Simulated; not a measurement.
**doublet SnTe+: levels of theory compared**

Aim: a comparison of 3 runs (RPA@PBE/STO-3G, UMP2/STO-3G, UCCSDT/STO-3G) of doublet SnTe+. 

The results are computed with an electronic-structure code.

45 further runs of the same task are left out: 16 that didn't finish, 29 set aside as unsound or not needed.

### 1 Starting point

The species is SnTe+ (2 atoms), meant as a doublet with charge +1. SMILES of the parent species: `[Sn][Te]`. Geometry: relaxed at PBE0-D4/def2-TZVP. That shape belongs to the parent species and isn't relaxed for this state.

Bond lengths: Sn1–Te2 2.518 Å.

### 2 A single-point energy at RPA@PBE/STO-3G (run 1)

molecule.yaml reads:

```yaml
crystal:
  periodic: [false, false, false]
  atoms:
    - symbol: Sn
      position_ang: [0.000000, 0.000000, 0.009440]
    - symbol: Te
      position_ang: [-0.000000, -0.000000, 2.527330]
basis:
  gaussian:
    orbitals: STO-3G
hamiltonian:
  xc: pbe
correlation:
  method: rpa
  frozen_orbitals: {Sn: 18, Te: 18}
magnetization:
  spin_polarized: true
  initial_magnetization: 1
total_charge: 1
accuracy: high
```

Started as:

```bash
$ dft run molecule.yaml --threads 1 --pin off --max-ram 3480MiB --events-out events.jsonl --progress --plain --runs-dir runs
```

Log:

```text
Warning: RAYON_NUM_THREADS=1 ignored (pool sized by the plan → 1); use --threads N
Functional definition: PBE
  name "PBE"
  parameter kappa = 0.804
  parameter beta = 0.06672455060314922
  exchange = pbe_x(kappa = kappa, mu = beta*pi^2/3)
  correlation = pbe_c(beta = beta)
827 factors; integrals over basis functions are off by at most 4.7e-9 eV
mean field evaluation 1: about -340491.5209 eV, gradient 2.1e1 eV
mean field evaluation 2: about -340491.5259 eV, gradient 2.1e1 eV
mean field evaluation 4: about -340498.2651 eV, gradient 9.6e0 eV
mean field evaluation 8: about -340499.4483 eV, gradient 3.7e-1 eV
mean field evaluation 16: about -340499.4467 eV, gradient 4.0e-5 eV
mean field evaluation 32: about -340499.1074 eV, gradient 2.1e-8 eV
mean field evaluation 64: about -340499.3523 eV, gradient 6.5e-1 eV
mean field -340499.44672135 eV, -12513.1238681951 hartree, gradient 1.6e-9 eV, S^2 0.757792; 7 other end points of the search recorded, 0 dependent functions left out
36 core orbitals not correlated: weight in the atoms' cores, before any rotation towards them, 1.000 or more for the frozen orbitals, at most 0.000 for the correlated occupied ones
reference -340420.94217413 eV, -12510.2388792971 hartree; 15, 14 occupied and 3, 4 virtual orbitals, 827 factors
Total energy: -340424.62052617 eV, -12510.3740562413 hartree
```

Wall time 8.4 s (1 thread of AMD EPYC 9R14 (Zen 4), shared host); peak memory 0.2 GiB.

### 3 A single-point energy at UMP2/STO-3G (run 2)

input.yaml reads:

```yaml
crystal:
  periodic: [false, false, false]
  atoms:
    - {symbol: Sn, position_ang: [0.000000, 0.000000, 0.009440]}
    - {symbol: Te, position_ang: [-0.000000, -0.000000, 2.527330]}
basis:
  gaussian:
    orbitals: STO-3G
total_charge: 1
magnetization:
  spin_polarized: true
  initial_magnetization: 1
correlation:
  method: mp2
  frozen_orbitals: {Sn: 18, Te: 18}
accuracy: high
```

Started as:

```bash
$ dft run input.yaml --threads 1 --pin off --max-ram 3480MiB --events-out events.jsonl --progress --plain --runs-dir runs
```

Log:

```text
Warning: RAYON_NUM_THREADS=1 ignored (pool sized by the plan → 1); use --threads N
Functional definition: HF
  name "HF"
  exchange = exact_x
  correlation = 0
827 factors; integrals over basis functions are off by at most 4.7e-9 eV
mean field evaluation 1: about -340416.0608 eV, gradient 1.7e1 eV
mean field evaluation 2: about -340416.0976 eV, gradient 1.7e1 eV
mean field evaluation 4: about -340421.3033 eV, gradient 2.1e0 eV
mean field evaluation 8: about -340421.4112 eV, gradient 2.9e-1 eV
mean field evaluation 16: about -340421.7650 eV, gradient 1.8e-4 eV
mean field evaluation 32: about -340421.7570 eV, gradient 3.6e-5 eV
mean field evaluation 64: about -340421.7569 eV, gradient 3.4e-2 eV
mean field evaluation 96: about -340421.8599 eV, gradient 5.9e-5 eV
mean field evaluation 128: about -340421.8486 eV, gradient 6.3e-1 eV
mean field evaluation 160: about -340419.7472 eV, gradient 1.6e0 eV
mean field evaluation 192: about -340421.7596 eV, gradient 1.5e-1 eV
mean field evaluation 224: about -340417.3006 eV, gradient 9.8e-2 eV
mean field evaluation 256: about -340421.8517 eV, gradient 1.8e-5 eV
mean field evaluation 288: about -340421.3969 eV, gradient 3.2e-1 eV
mean field evaluation 320: about -340421.2074 eV, gradient 1.4e0 eV
mean field evaluation 352: about -340421.3478 eV, gradient 4.1e-1 eV
mean field -340421.92047097 eV, -12510.2748310429 hartree, gradient 7.5e-8 eV, S^2 1.021182; 18 other end points of the search recorded, 0 dependent functions left out
36 core orbitals not correlated: weight in the atoms' cores, before any rotation towards them, 1.000 or more for the frozen orbitals, at most 0.000 for the correlated occupied ones
reference -340421.92047097 eV, -12510.2748310429 hartree; 15, 14 occupied and 3, 4 virtual orbitals, 827 factors
second order -0.85296908 eV of doubles, -0.00000000 eV of singles
Total energy: -340422.77344005 eV, -12510.3061770783 hartree
```

Run time: 30 s. Hardware: 1 thread of AMD EPYC 9R14 (Zen 4), shared host; peak memory 0.25 GiB.

### 4 A single-point energy at UCCSDT/STO-3G (run 3)

input.yaml reads:

```yaml
crystal:
  periodic: [false, false, false]
  atoms:
    - {symbol: Sn, position_ang: [0.000000, 0.000000, 0.009440]}
    - {symbol: Te, position_ang: [-0.000000, -0.000000, 2.527330]}
basis:
  gaussian: {orbitals: STO-3G}
magnetization: {spin_polarized: true, initial_magnetization: 1}
correlation: {method: ccsdt, frozen_orbitals: {Sn: 18, Te: 18}}
accuracy: high
total_charge: 1
scf: {omitted_lower_state_checks: [cluster_reference, increment]}
```

Started as:

```bash
$ dft run input.yaml --threads 1 --pin off --max-ram 3480MiB --events-out events.jsonl --progress --plain --runs-dir runs
```

Log:

```text
Warning: RAYON_NUM_THREADS=1 ignored (pool sized by the plan → 1); use --threads N
[... 23 lines left out ...]
36 core orbitals not correlated: weight in the atoms' cores, before any rotation towards them, 1.000 or more for the frozen orbitals, at most 0.000 for the correlated occupied ones
[... 64 lines left out ...]
Total energy: -340423.32715560 eV, -12510.3265257495 hartree
Checks for a lower state left out: cluster_reference, increment
```

Run time: 35 s. Hardware: 1 thread of AMD EPYC 9R14 (Zen 4), shared host; peak memory 0.28 GiB.

### 5 The series

| run | level | energy (Eh) | correlation energy (mEh) | ⟨S²⟩ | wall time |
| --- | --- | --- | --- | --- | --- |
| 1 | RPA@PBE/STO-3G | -12510.374056 | -135.2 | 0.758 | 8.4 s |
| 2 | UMP2/STO-3G | -12510.306177 | -31.3 | 1.021 | 30 s |
| 3 | UCCSDT/STO-3G | -12510.326526 | -51.7 | 1.021 | 35 s |

### 6 Outcome

| quantity | value |
| --- | --- |
| run 3: total energy | -12510.32653 Eh |
| run 3: correlation energy (36 core orbitals frozen) | -51.7 mEh |
| run 3: ⟨S²⟩ of the reference determinant | 1.021 |
| run 3: T1 diagnostic | 0.062 |

In words: In runs 1, 2, 3 the basis is minimal, so the values are rough. In runs 1, 2, 3 relativity is left out where basis or elements ask for it. Spin contamination of the reference: run 2 ⟨S²⟩ = 1.02, run 3 ⟨S²⟩ = 1.02. All runs together took 73 s, the longest 35 s.
